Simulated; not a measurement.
# WSe2 (1T sheet): the cost of one run

Computed with an electronic-structure code (DFT PBE, scalar-relativistic, plane waves, PAW, unless a step's input says otherwise).

2 further runs of the same task are left out: 1 that didn't finish, 1 set aside as unsound or not needed. Runs told in other sessions of the task aren't counted.

## (1) The starting structure

It takes space group P-3m1 (No. 164, trigonal). The conventional cell has a = 3.698 Å, b = 3.698 Å, c = 18.000 Å, α = 90.00°, β = 90.00°, γ = 120.00°. W (site symmetry -3m) is surrounded by 6 Se at 2.62 Å. Se (site symmetry 3m) has 3 W at 2.62 Å in its first shell of neighbours.

Structure file:

```cif
data_structure
_symmetry_space_group_name_H-M 'P-3m1'
_symmetry_Int_Tables_number 164
_cell_length_a 3.6979
_cell_length_b 3.6979
_cell_length_c 18.0000
_cell_angle_alpha 90.000
_cell_angle_beta 90.000
_cell_angle_gamma 120.000
_cell_volume 213.16
loop_
_atom_site_label
_atom_site_type_symbol
_atom_site_symmetry_multiplicity
_atom_site_Wyckoff_symbol
_atom_site_fract_x
_atom_site_fract_y
_atom_site_fract_z
_atom_site_occupancy
W1 W 1 b 0.00000 0.00000 0.50000 1
Se1 Se 2 d 0.33333 0.66667 0.58462 1
```

(A quick probe on a coarse mesh, which set the mesh and smearing, is not shown.)

## (3) Relaxing cell and atoms

The input, input.yaml:

```yaml
crystal:
  lattice:
    - [3.697866, 0.0, 0.0]
    - [-1.848933, 3.202446, 0.0]
    - [0.0, 0.0, 18.0]
  atoms:
    - { symbol: W, position: [0.33333333, 0.66666667, 0.5] }
    - { symbol: Se, position: [0.66666667, 0.33333333, 0.58461897] }
    - { symbol: Se, position: [0.0, 0.0, 0.41538103] }
  periodic: [true, true, false]
basis:
  ecutwfc: 420
kpoints:
  mp_grid: { grid: [12, 12, 1] }
hamiltonian:
  xc: pbe
scf:
  occupations: { method: gaussian, width: 0.1 }
output:
  forces: true
  stress: true
  eigenvalues: true
relax:
  adjacent_minimum: "off"
  f_tol: 0.005
  max_steps: 80
  cell: { stress_2d_tol: 0.02 }
```

On the command line:

```console
$ dft run input.yaml --threads 4 --pin off --max-ram 11264MiB --backend cpu --events-out ev --progress --plain --runs-dir out
```

Q: Estimate wall time and peak memory on 4 threads of Arm Neoverse V1, shared host.

About 29 s, with a peak of 0.73 GiB.
